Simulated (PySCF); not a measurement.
# BF2H3Si: core binding energies at several levels of theory

Aim: compute the core binding energies of BF2H3Si (`FB(F)[SiH3]`) at several levels, and see how far they spread and what each costs.

Computed with PySCF 2.14.0, with density-fitted response routines of our own, on a single molecule in the gas phase. Atoms are numbered from 0 throughout.

## Step 1: The molecule as given

7 atoms, charge 0, multiplicity 1; geometry from: GFN2-xTB. The atoms were then displaced at random by about 0.01 Å, so the start is not that level's minimum.

Bonds of the start (Å): F0–B1 1.35, B1–F2 1.31, B1–Si3 1.95, Si3–H4 1.48, Si3–H5 1.48, Si3–H6 1.48.

## Step 2: Optimising the geometry at PBE0-D3(BJ)/def2-SVP

The job: settings as JSON, then the geometry in Å.

```
{"job": {"xc": "PBE0", "basis": "def2-SVP", "d3": "d3bj", "grid": 1, "shake": 0.01, "kind": "geom"}, "charge": 0, "multiplicity": 1}
F      1.813320    -1.269870     0.131780
B      1.146860    -0.100260    -0.002030
F      1.969520     0.916860    -0.128170
Si    -0.790310     0.079330    -0.011820
H     -1.418690    -0.431180     1.226350
H     -1.264170     1.471450    -0.167700
H     -1.422580    -0.695420    -1.098330
```

Launch:

```
> OMP_NUM_THREADS=1 python probes_run.py task.json out
```

This one command runs all jobs of the session in turn.

Standard output:

```text
step   0  E = -515.31596591  max force = 0.047811
step   1  E = -515.32030868  max force = 0.009576
step   2  E = -515.32066569  max force = 0.004784
step   3  E = -515.32085290  max force = 0.002076
step   4  E = -515.32091331  max force = 0.001075
step   5  E = -515.32093140  max force = 0.000585
step   6  E = -515.32094377  max force = 0.000309
optimisation converged
```

Wall time 11 s (1 thread of Arm Neoverse V1, shared host); peak memory 0.32 GiB.

Along the way:

```
step  energy from step 0 (eV)  largest force component (eV/Å)
   0                   0.0000                          2.4585
   1                  -0.1182                          0.4924
   2                  -0.1279                          0.2460
   3                  -0.1330                          0.1068
   4                  -0.1346                          0.0553
   5                  -0.1351                          0.0301
   6                  -0.1355                          0.0159
```

Close pairs (by a distance rule), those that changed most:

```
  bond  before (Å)  after (Å)  change (Å)
B1–Si3       1.946      2.035      +0.090
 F0–B1       1.353      1.320      -0.033
Si3–H6       1.477      1.496      +0.020
Si3–H4       1.479      1.495      +0.016
Si3–H5       1.479      1.492      +0.014
 B1–F2       1.314      1.319      +0.005
```

The final coordinates are the input of the step that follows.

```
                         at the end point                value
  point group (found at 0.08 Å tolerance)                   C1
rotational constants (GHz, main isotopes)  9.419, 3.644, 2.711
                        dipole moment (D)                 0.71
```

## Step 3: X-ray photoelectron lines: SCAN, X2C

The job: settings as JSON, then the geometry in Å.

```
{"job": {"kind": "xps"}, "charge": 0, "multiplicity": 1}
F      1.686538    -1.310994     0.389228
B      1.178646    -0.133842     0.074783
F      2.044802     0.836671    -0.142721
Si    -0.836577     0.114967    -0.064708
H     -1.488898    -0.366950     1.191320
H     -1.202606     1.542988    -0.297734
H     -1.347381    -0.713862    -1.201037
```

With the program's defaults for keys left out, this is: delta-SCF UKS SCAN, pcX-2 on the ionised atom, pcseg-1 elsewhere, spin-free X2C.

Standard output:

```text
ground state, core basis on atom 0 (F), 106 functions
  cycle   1  E = -516.54963517  |g| = 6.55e-01
  cycle   2  E = -516.39297624  |g| = 1.23e+00
  cycle   3  E = -516.61186994  |g| = 4.94e-02
  cycle   4  E = -516.61198159  |g| = 4.84e-02
  cycle   5  E = -516.61232572  |g| = 6.00e-03
  cycle   6  E = -516.61233248  |g| = 1.56e-03
  cycle   7  E = -516.61233365  |g| = 3.79e-04
  E(ground) = -516.63495571 Eh
hole in F 1s of atom 0
  cycle   1  E = -490.22949624  |g| = 2.58e+00
  cycle   2  E = -490.15658027  |g| = 2.13e+00
  cycle   3  E = -491.04536029  |g| = 4.49e-01
  cycle   4  E = -491.03622696  |g| = 4.76e-01
  cycle   5  E = -491.11063122  |g| = 3.72e-02
  cycle   6  E = -491.11114599  |g| = 1.51e-02
  cycle   7  E = -491.11131853  |g| = 3.82e-03
  cycle   8  E = -491.11132664  |g| = 9.49e-04
  cycle   9  E = -491.11132624  |g| = 2.67e-04
  E(ion) = -491.14203280 Eh   <S^2> = 0.7566   hole on atom = 1.000   binding energy = 693.698 eV
ground state, core basis on atom 1 (B), 106 functions
  cycle   1  E = -516.56672240  |g| = 1.17e-01
  cycle   2  E = -516.56271108  |g| = 1.93e-01
  cycle   3  E = -516.56856541  |g| = 1.28e-02
  cycle   4  E = -516.56856813  |g| = 1.18e-02
  cycle   5  E = -516.56859318  |g| = 1.54e-03
  cycle   6  E = -516.56859498  |g| = 1.92e-04
  E(ground) = -516.59100343 Eh
hole in B 1s of atom 1
  cycle   1  E = -508.84770172  |g| = 1.16e+00
  cycle   2  E = -506.99303526  |g| = 1.88e+00
  cycle   3  E = -509.09714207  |g| = 4.09e-01
  cycle   4  E = -509.22191605  |g| = 1.16e-01
  cycle   5  E = -509.22312920  |g| = 1.23e-01
  cycle   6  E = -509.22848723  |g| = 2.83e-02
  cycle   7  E = -509.22861082  |g| = 2.28e-02
  cycle   8  E = -509.22879265  |g| = 3.44e-03
  cycle   9  E = -509.22879890  |g| = 9.92e-04
  cycle  10  E = -509.22880033  |g| = 4.44e-04
  E(ion) = -509.25372879 Eh   <S^2> = 0.7731   hole on atom = 1.000   binding energy = 199.657 eV
ground state, core basis on atom 3 (Si), 117 functions
  cycle   1  E = -516.65911944  |g| = 2.86e-01
  cycle   2  E = -516.65912392  |g| = 4.17e-02
  cycle   3  E = -516.65894823  |g| = 4.85e-02
  cycle   4  E = -516.65927710  |g| = 1.10e-02
  cycle   5  E = -516.65929654  |g| = 8.03e-04
  cycle   6  E = -516.65929401  |g| = 7.68e-05
  E(ground) = -516.63732682 Eh
hole in Si 1s of atom 3
  cycle   1  E = -447.73021398  |g| = 4.35e+00
  cycle   2  E = -448.10509723  |g| = 2.00e+00
  cycle   3  E = -448.61836764  |g| = 5.92e-01
  cycle   4  E = -448.74020692  |g| = 3.44e-01
  cycle   5  E = -448.77716329  |g| = 9.56e-02
  cycle   6  E = -448.78081196  |g| = 1.51e-02
  cycle   7  E = -448.78091024  |g| = 3.62e-03
  cycle   8  E = -448.78091687  |g| = 1.93e-03
  cycle   9  E = -448.78091786  |g| = 6.60e-04
  cycle  10  E = -448.78091772  |g| = 2.39e-04
  E(ion) = -448.76724567 Eh   <S^2> = 0.7524   hole on atom = 1.000   binding energy = 1846.839 eV
hole in Si 2p of atom 3
  cycle   1  E = -512.38747548  |g| = 1.22e+00
  cycle   2  E = -512.40791838  |g| = 9.59e-01
  cycle   3  E = -512.68104441  |g| = 2.37e-01
  cycle   4  E = -512.69720683  |g| = 1.28e-01
  cycle   5  E = -512.70204527  |g| = 2.29e-02
  cycle   6  E = -512.70232468  |g| = 4.18e-03
  cycle   7  E = -512.70233278  |g| = 1.36e-03
  cycle   8  E = -512.70233511  |g| = 2.98e-04
  E(ion) = -512.69267597 Eh   <S^2> = 0.7523   hole on atom = 1.002   binding energy = 107.339 eV
  2p3/2 = 107.140 eV   2p1/2 = 107.763 eV
```

Wall time 9.6 s (1 thread of Arm Neoverse V1, shared host); peak memory 0.39 GiB.

The holes in one table. −ε is the ground-state orbital energy:

```
       hole  stands for               environment  ΔSCF (eV; 2p as the shell's mean)  −ε (eV)   ⟨S²⟩
  F1s on F0      F0, F2      fluorine bonded to B                             693.70    667.5  0.757
  B1s on B1          B1   boron bonded to 2 F, Si                             199.66    183.2  0.773
Si1s on Si3         Si3  silicon bonded to B, 3 H                            1846.84   1793.5  0.752
Si2p on Si3         Si3  silicon bonded to B, 3 H                             107.35     96.3  0.752
```

Each hole run stands for the others of its class of like atoms.

With the spin-orbit splitting: Si3 2p3/2 107.14, 2p1/2 107.76 eV. The table gives each 2p level as the mean over the whole 2p shell (two parts 2p3/2, one part 2p1/2), which differs a little from the single hole in the log.

## Step 4: Core-electron binding energies: B3LYP, X2C

Settings changed since step 3:

```diff
@@ -1,2 +1,2 @@
-{"job": {"kind": "xps"}, "charge": 0, "multiplicity": 1}
+{"job": {"kind": "xps", "xc": "B3LYP"}, "charge": 0, "multiplicity": 1}
 F      1.686538    -1.310994     0.389228
```

Method: delta-SCF UKS B3LYP, pcX-2 on the ionised atom, pcseg-1 elsewhere, spin-free X2C.

Standard output:

```text
ground state, core basis on atom 0 (F), 106 functions
  cycle   1  E = -516.64142960  |g| = 6.26e-01
  cycle   2  E = -516.54115418  |g| = 1.05e+00
  cycle   3  E = -516.70293741  |g| = 2.91e-02
  cycle   4  E = -516.70292315  |g| = 3.29e-02
  cycle   5  E = -516.70308591  |g| = 2.77e-03
  cycle   6  E = -516.70308720  |g| = 6.89e-04
  cycle   7  E = -516.70308669  |g| = 9.83e-05
  E(ground) = -516.70265623 Eh
hole in F 1s of atom 0
  cycle   1  E = -490.33135087  |g| = 2.60e+00
  cycle   2  E = -490.37611144  |g| = 2.08e+00
  cycle   3  E = -491.18725412  |g| = 3.43e-01
  cycle   4  E = -491.18667299  |g| = 3.23e-01
  cycle   5  E = -491.22035361  |g| = 1.56e-02
  cycle   6  E = -491.22044224  |g| = 3.49e-03
  cycle   7  E = -491.22045133  |g| = 5.79e-04
  cycle   8  E = -491.22045110  |g| = 1.58e-04
  E(ion) = -491.22009662 Eh   <S^2> = 0.7544   hole on atom = 1.000   binding energy = 693.416 eV
ground state, core basis on atom 1 (B), 106 functions
  cycle   1  E = -516.65446961  |g| = 7.33e-02
  cycle   2  E = -516.65349225  |g| = 1.03e-01
  cycle   3  E = -516.65516437  |g| = 7.59e-03
  cycle   4  E = -516.65516908  |g| = 4.90e-03
  cycle   5  E = -516.65517241  |g| = 6.51e-04
  cycle   6  E = -516.65517482  |g| = 6.69e-05
  E(ground) = -516.65508224 Eh
hole in B 1s of atom 1
  cycle   1  E = -508.92039103  |g| = 1.16e+00
  cycle   2  E = -507.31662737  |g| = 1.78e+00
  cycle   3  E = -509.18745822  |g| = 3.99e-01
  cycle   4  E = -509.30338367  |g| = 6.69e-02
  cycle   5  E = -509.30325839  |g| = 7.90e-02
  cycle   6  E = -509.30529333  |g| = 1.69e-02
  cycle   7  E = -509.30537271  |g| = 8.71e-03
  cycle   8  E = -509.30539970  |g| = 1.63e-03
  cycle   9  E = -509.30540102  |g| = 4.37e-04
  E(ion) = -509.30530429 Eh   <S^2> = 0.7598   hole on atom = 1.000   binding energy = 199.998 eV
ground state, core basis on atom 3 (Si), 117 functions
  cycle   1  E = -516.71590994  |g| = 1.63e-01
  cycle   2  E = -516.71592940  |g| = 4.13e-02
  cycle   3  E = -516.71590144  |g| = 3.82e-02
  cycle   4  E = -516.71612049  |g| = 7.87e-03
  cycle   5  E = -516.71613014  |g| = 3.98e-04
  E(ground) = -516.71574224 Eh
hole in Si 1s of atom 3
  cycle   1  E = -447.82423480  |g| = 4.39e+00
  cycle   2  E = -448.30099351  |g| = 1.93e+00
  cycle   3  E = -448.79681697  |g| = 4.77e-01
  cycle   4  E = -448.87380397  |g| = 2.40e-01
  cycle   5  E = -448.89332008  |g| = 6.87e-02
  cycle   6  E = -448.89517312  |g| = 3.63e-03
  cycle   7  E = -448.89518144  |g| = 1.05e-03
  cycle   8  E = -448.89518199  |g| = 3.14e-04
  E(ion) = -448.89481874 Eh   <S^2> = 0.7518   hole on atom = 1.000   binding energy = 1845.501 eV
hole in Si 2p of atom 3
  cycle   1  E = -512.45156007  |g| = 1.22e+00
  cycle   2  E = -512.53767827  |g| = 9.02e-01
  cycle   3  E = -512.76281614  |g| = 1.51e-01
  cycle   4  E = -512.76876950  |g| = 9.73e-02
  cycle   5  E = -512.77165524  |g| = 1.57e-02
  cycle   6  E = -512.77178647  |g| = 1.11e-03
  cycle   7  E = -512.77178675  |g| = 5.54e-04
  cycle   8  E = -512.77178711  |g| = 2.40e-04
  E(ion) = -512.77141908 Eh   <S^2> = 0.7524   hole on atom = 1.002   binding energy = 107.331 eV
  2p3/2 = 107.130 eV   2p1/2 = 107.748 eV
```

It took 10 s on 1 thread of Arm Neoverse V1, shared host; peak memory 0.45 GiB.

Binding energies by hole, beside the orbital energy of the ground state; the difference holds orbital relaxation and, for a density functional, its self-interaction error:

```
       hole  stands for               environment  ΔSCF (eV; 2p as the shell's mean)  −ε (eV)   ⟨S²⟩
  F1s on F0      F0, F2      fluorine bonded to B                             693.42    672.9  0.754
  B1s on B1          B1   boron bonded to 2 F, Si                             200.00    186.8  0.760
Si1s on Si3         Si3  silicon bonded to B, 3 H                            1845.50   1803.0  0.752
Si2p on Si3         Si3  silicon bonded to B, 3 H                             107.34     98.9  0.752
```

Each hole run stands for the others of its class of like atoms.

With the spin-orbit splitting: Si3 2p3/2 107.13, 2p1/2 107.75 eV. The table gives each 2p level as the mean over the whole 2p shell (two parts 2p3/2, one part 2p1/2), which differs a little from the single hole in the log.

## Step 5: Core holes by ΔSCF: PBE0, X2C

Settings changed since step 4:

```diff
@@ -1,2 +1,2 @@
-{"job": {"kind": "xps", "xc": "B3LYP"}, "charge": 0, "multiplicity": 1}
+{"job": {"kind": "xps", "xc": "PBE0"}, "charge": 0, "multiplicity": 1}
 F      1.686538    -1.310994     0.389228
```

Method: delta-SCF UKS PBE0, pcX-2 on the ionised atom, pcseg-1 elsewhere, spin-free X2C.

Standard output:

```text
ground state, core basis on atom 0 (F), 106 functions
  cycle   1  E = -516.26484818  |g| = 5.77e-01
  cycle   2  E = -516.20137472  |g| = 8.88e-01
  cycle   3  E = -516.31862893  |g| = 2.33e-02
  cycle   4  E = -516.31863187  |g| = 2.46e-02
  cycle   5  E = -516.31872118  |g| = 3.18e-03
  cycle   6  E = -516.31872368  |g| = 4.99e-04
  E(ground) = -516.31834839 Eh
hole in F 1s of atom 0
  cycle   1  E = -489.96579607  |g| = 2.60e+00
  cycle   2  E = -490.10592781  |g| = 1.97e+00
  cycle   3  E = -490.83209472  |g| = 3.07e-01
  cycle   4  E = -490.83494429  |g| = 2.68e-01
  cycle   5  E = -490.85821968  |g| = 1.33e-02
  cycle   6  E = -490.85828290  |g| = 2.69e-03
  cycle   7  E = -490.85828742  |g| = 5.02e-04
  cycle   8  E = -490.85828744  |g| = 1.08e-04
  E(ion) = -490.85797887 Eh   <S^2> = 0.7550   hole on atom = 1.000   binding energy = 692.812 eV
ground state, core basis on atom 1 (B), 106 functions
  cycle   1  E = -516.26968807  |g| = 8.91e-02
  cycle   2  E = -516.26863299  |g| = 1.13e-01
  cycle   3  E = -516.27061655  |g| = 1.01e-02
  cycle   4  E = -516.27062938  |g| = 5.04e-03
  cycle   5  E = -516.27063485  |g| = 3.48e-04
  E(ground) = -516.27049279 Eh
hole in B 1s of atom 1
  cycle   1  E = -508.56007394  |g| = 1.16e+00
  cycle   2  E = -507.16505244  |g| = 1.68e+00
  cycle   3  E = -508.83286734  |g| = 3.89e-01
  cycle   4  E = -508.94253123  |g| = 5.74e-02
  cycle   5  E = -508.94281531  |g| = 6.26e-02
  cycle   6  E = -508.94409309  |g| = 1.54e-02
  cycle   7  E = -508.94416767  |g| = 6.79e-03
  cycle   8  E = -508.94418595  |g| = 1.75e-03
  cycle   9  E = -508.94418752  |g| = 5.47e-04
  cycle  10  E = -508.94418842  |g| = 1.80e-04
  E(ion) = -508.94403165 Eh   <S^2> = 0.7655   hole on atom = 1.000   binding energy = 199.363 eV
ground state, core basis on atom 3 (Si), 117 functions
  cycle   1  E = -516.33050977  |g| = 2.08e-01
  cycle   2  E = -516.33050584  |g| = 3.28e-02
  cycle   3  E = -516.33043474  |g| = 3.69e-02
  cycle   4  E = -516.33064713  |g| = 4.42e-03
  cycle   5  E = -516.33064975  |g| = 2.22e-04
  E(ground) = -516.33025326 Eh
hole in Si 1s of atom 3
  cycle   1  E = -447.47034634  |g| = 4.38e+00
  cycle   2  E = -448.04078867  |g| = 1.80e+00
  cycle   3  E = -448.47063670  |g| = 4.09e-01
  cycle   4  E = -448.52645191  |g| = 1.99e-01
  cycle   5  E = -448.53996087  |g| = 5.30e-02
  cycle   6  E = -448.54105612  |g| = 2.79e-03
  cycle   7  E = -448.54106048  |g| = 8.08e-04
  cycle   8  E = -448.54106114  |g| = 2.69e-04
  E(ion) = -448.54068613 Eh   <S^2> = 0.7519   hole on atom = 1.000   binding energy = 1844.648 eV
hole in Si 2p of atom 3
  cycle   1  E = -512.07929972  |g| = 1.22e+00
  cycle   2  E = -512.20491476  |g| = 8.29e-01
  cycle   3  E = -512.39183542  |g| = 1.32e-01
  cycle   4  E = -512.39635602  |g| = 8.35e-02
  cycle   5  E = -512.39851509  |g| = 1.27e-02
  cycle   6  E = -512.39860133  |g| = 1.06e-03
  cycle   7  E = -512.39860218  |g| = 5.49e-04
  cycle   8  E = -512.39860300  |g| = 2.17e-04
  E(ion) = -512.39822091 Eh   <S^2> = 0.7530   hole on atom = 1.002   binding energy = 106.996 eV
  2p3/2 = 106.796 eV   2p1/2 = 107.411 eV
```

It took 10 s on 1 thread of Arm Neoverse V1, shared host; peak memory 0.43 GiB.

Binding energies by hole, beside the orbital energy of the ground state; the difference holds orbital relaxation and, for a density functional, its self-interaction error:

```
       hole  stands for               environment  ΔSCF (eV; 2p as the shell's mean)  −ε (eV)   ⟨S²⟩
  F1s on F0      F0, F2      fluorine bonded to B                             692.81    675.3  0.755
  B1s on B1          B1   boron bonded to 2 F, Si                             199.36    187.7  0.766
Si1s on Si3         Si3  silicon bonded to B, 3 H                            1844.65   1806.7  0.752
Si2p on Si3         Si3  silicon bonded to B, 3 H                             107.00     99.7  0.753
```

Each hole run stands for the others of its class of like atoms.

With the spin-orbit splitting: Si3 2p3/2 106.80, 2p1/2 107.41 eV. The table gives each 2p level as the mean over the whole 2p shell (two parts 2p3/2, one part 2p1/2), which differs a little from the single hole in the log.

## Step 6: Core-electron binding energies: PBE, X2C

Settings changed since step 5:

```diff
@@ -1,2 +1,2 @@
-{"job": {"kind": "xps", "xc": "PBE0"}, "charge": 0, "multiplicity": 1}
+{"job": {"kind": "xps", "xc": "PBE"}, "charge": 0, "multiplicity": 1}
 F      1.686538    -1.310994     0.389228
```

Method: delta-SCF UKS PBE, pcX-2 on the ionised atom, pcseg-1 elsewhere, spin-free X2C.

Standard output:

```text
ground state, core basis on atom 0 (F), 106 functions
  cycle   1  E = -516.23498639  |g| = 5.90e-01
  cycle   2  E = -516.05756478  |g| = 1.24e+00
  cycle   3  E = -516.28837390  |g| = 6.27e-02
  cycle   4  E = -516.28868772  |g| = 5.83e-02
  cycle   5  E = -516.28920793  |g| = 6.73e-03
  cycle   6  E = -516.28921995  |g| = 1.48e-03
  cycle   7  E = -516.28922083  |g| = 2.49e-04
  E(ground) = -516.28873153 Eh
hole in F 1s of atom 0
  cycle   1  E = -489.94152240  |g| = 2.61e+00
  cycle   2  E = -489.59511970  |g| = 2.39e+00
  cycle   3  E = -490.72993074  |g| = 5.48e-01
  cycle   4  E = -490.69505953  |g| = 6.49e-01
  cycle   5  E = -490.83718306  |g| = 6.03e-02
  cycle   6  E = -490.83893202  |g| = 3.10e-02
  cycle   7  E = -490.83966246  |g| = 4.89e-03
  cycle   8  E = -490.83967315  |g| = 1.20e-03
  cycle   9  E = -490.83967369  |g| = 1.45e-04
  E(ion) = -490.83927825 Eh   <S^2> = 0.7540   hole on atom = 1.000   binding energy = 692.515 eV
ground state, core basis on atom 1 (B), 106 functions
  cycle   1  E = -516.24023176  |g| = 9.55e-02
  cycle   2  E = -516.23735521  |g| = 1.54e-01
  cycle   3  E = -516.24113381  |g| = 2.11e-02
  cycle   4  E = -516.24117344  |g| = 1.37e-02
  cycle   5  E = -516.24120718  |g| = 1.20e-03
  cycle   6  E = -516.24120686  |g| = 1.85e-04
  E(ground) = -516.24103746 Eh
hole in B 1s of atom 1
  cycle   1  E = -508.54765634  |g| = 1.17e+00
  cycle   2  E = -506.36783564  |g| = 2.07e+00
  cycle   3  E = -508.80487367  |g| = 4.14e-01
  cycle   4  E = -508.91305962  |g| = 1.94e-01
  cycle   5  E = -508.92958946  |g| = 1.61e-01
  cycle   6  E = -508.93935002  |g| = 3.70e-02
  cycle   7  E = -508.93975969  |g| = 3.01e-02
  cycle   8  E = -508.94006269  |g| = 3.63e-03
  cycle   9  E = -508.94007461  |g| = 7.70e-04
  cycle  10  E = -508.94007508  |g| = 2.27e-04
  E(ion) = -508.93988647 Eh   <S^2> = 0.7692   hole on atom = 1.000   binding energy = 198.674 eV
ground state, core basis on atom 3 (Si), 117 functions
  cycle   1  E = -516.30244969  |g| = 2.66e-01
  cycle   2  E = -516.30225457  |g| = 5.60e-02
  cycle   3  E = -516.30156327  |g| = 8.25e-02
  cycle   4  E = -516.30268280  |g| = 1.15e-02
  cycle   5  E = -516.30269904  |g| = 1.06e-03
  cycle   6  E = -516.30270059  |g| = 1.54e-04
  E(ground) = -516.30221275 Eh
hole in Si 1s of atom 3
  cycle   1  E = -447.47630242  |g| = 4.41e+00
  cycle   2  E = -447.65509572  |g| = 2.22e+00
  cycle   3  E = -448.28260933  |g| = 7.53e-01
  cycle   4  E = -448.47830599  |g| = 4.60e-01
  cycle   5  E = -448.54588729  |g| = 1.50e-01
  cycle   6  E = -448.55587839  |g| = 1.05e-02
  cycle   7  E = -448.55593289  |g| = 4.28e-03
  cycle   8  E = -448.55594173  |g| = 1.92e-03
  cycle   9  E = -448.55594293  |g| = 8.00e-04
  cycle  10  E = -448.55594366  |g| = 8.13e-05
  E(ion) = -448.55548772 Eh   <S^2> = 0.7515   hole on atom = 1.000   binding energy = 1843.482 eV
hole in Si 2p of atom 3
  cycle   1  E = -512.06141921  |g| = 1.22e+00
  cycle   2  E = -511.98570987  |g| = 1.10e+00
  cycle   3  E = -512.35018118  |g| = 2.87e-01
  cycle   4  E = -512.37610798  |g| = 1.52e-01
  cycle   5  E = -512.38299425  |g| = 3.43e-02
  cycle   6  E = -512.38366397  |g| = 3.17e-03
  cycle   7  E = -512.38366931  |g| = 1.27e-03
  cycle   8  E = -512.38366871  |g| = 8.30e-04
  cycle   9  E = -512.38367051  |g| = 1.55e-04
  E(ion) = -512.38320399 Eh   <S^2> = 0.7518   hole on atom = 1.002   binding energy = 106.642 eV
  2p3/2 = 106.440 eV   2p1/2 = 107.063 eV
```

It took 6.4 s on 1 thread of Arm Neoverse V1, shared host; peak memory 0.43 GiB.

Binding energies by hole, beside the orbital energy of the ground state; the difference holds orbital relaxation and, for a density functional, its self-interaction error:

```
       hole  stands for               environment  ΔSCF (eV; 2p as the shell's mean)  −ε (eV)   ⟨S²⟩
  F1s on F0      F0, F2      fluorine bonded to B                             692.51    661.3  0.754
  B1s on B1          B1   boron bonded to 2 F, Si                             198.67    180.0  0.769
Si1s on Si3         Si3  silicon bonded to B, 3 H                            1843.48   1783.5  0.751
Si2p on Si3         Si3  silicon bonded to B, 3 H                             106.65     94.2  0.752
```

Each hole run stands for the others of its class of like atoms.

With the spin-orbit splitting: Si3 2p3/2 106.44, 2p1/2 107.06 eV. The table gives each 2p level as the mean over the whole 2p shell (two parts 2p3/2, one part 2p1/2), which differs a little from the single hole in the log.

[end of part 1 of 2]
